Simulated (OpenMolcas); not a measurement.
# GeH2Cl (SMILES [Cl][GeH2]) at UPBE/ANO-R1 (sfX2C)

Aim: the energy along one coordinate of GeH2Cl. 

Program for the calculation: OpenMolcas 26.06.

2 further runs of the same task are left out: 2 set aside as unsound or not needed.

### Step 1. The system as given

GeH2Cl has 4 atoms, charge 0, and is taken as a doublet. As SMILES, `[Cl][GeH2]`. The coordinates come from a PBE0-D4/def2-TZVP relaxation.

Bond lengths: Cl1–Ge2 2.156 Å, Ge2–H3 1.546 Å, Ge2–H4 1.546 Å. Angles: Cl1–Ge2–H3 106.8°, Cl1–Ge2–H4 106.8°, H3–Ge2–H4 112.3°.

### Step 2. The energy along one coordinate at UPBE/ANO-R1 (sfX2C)

Input file point1.xyz:

```xyz
4
R = 1.391
Cl    -1.566310     0.376476     0.855842
Ge     0.103290    -0.379824    -0.279258
H      0.072700     0.259600    -1.514200
H      1.379990    -0.042424     0.524642
```

Input file calc.inp:

```
&GATEWAY
Coord
point1.xyz
Basis
ANO-R1
Group
NoSym
&SEWARD
&SCF
UHF
Spin
2
KSDFT
PBE
Iterations
100
PrOrbitals
0
>>> ForEach K in (1, 2, 3, 4, 5, 6, 7, 8, 9)
&GATEWAY
Coord
$CurrDir/point$K.xyz
Basis
ANO-R1
Group
NoSym
&SEWARD
&SCF
UHF
Spin
2
KSDFT
PBE
Iterations
100
PrOrbitals
0
FileOrb
$Project.UhfOrb
>>> EndDo
```

Launch:

```console
$ export MOLCAS_MEM=1860
$ pymolcas calc.inp > calc.log
```

Standard output:

```text
--- Start Module: gateway ---
[...]
--- Stop Module: gateway /rc=_RC_ALL_IS_WELL_ ---
[...]
      Basis functions           67
[...]
       Convergence after  13 Iterations
[...]
::    Total KS-DFT energy                           -2561.1987909103
[...]
       Convergence after   2 Iterations
[...]
::    Total KS-DFT energy                           -2561.1987909111
[...]
--- Start Module: seward ---
[...]
--- Stop Module: seward /rc=_RC_ALL_IS_WELL_ ---
[...]
--- Start Module: scf ---
[...]
       Convergence after  10 Iterations
[...]
::    Total KS-DFT energy                           -2561.1268456948
[...]
      Total spin, S                                     0.5000025864
[...]
      Total electronic charge=   51.000000
      Total            charge=   -0.000000
[...]
      Dipole Moment (debye):
      Origin of the operator (angstrom)=   -0.3411   -1.6115    2.9312
                   X=  1.0573E+00               Y= -3.6872E-01               Z= -4.5355E-01           Total=  1.2081E+00
      Quadrupole Moment (debye*angstrom):
[...]
--- Stop Module: scf /rc=_RC_ALL_IS_WELL_ ---
[...]
```

Wall time 2.8 min (1 thread of AMD EPYC 7R43 (Zen 3), shared host); peak memory 0.45 GiB.

The scan, from its lowest point:

| H3–Ge2 (Å) | energy (kJ/mol) |
| --- | --- |
| 1.391 | 24.8 |
| 1.546 | 0.0 |
| 1.701 | 11.6 |
| 1.933 | 57.5 |
| 2.242 | 126.9 |
| 2.628 | 186.3 |
| 3.092 | 209.3 |
| 3.711 | 212.9 |
| 4.638 | 213.7 |

### Step 3. What came out

Level: UPBE/ANO-R1 (sfX2C).

| quantity | value |
| --- | --- |
| lowest energy of the scan | -2561.20825 Eh |
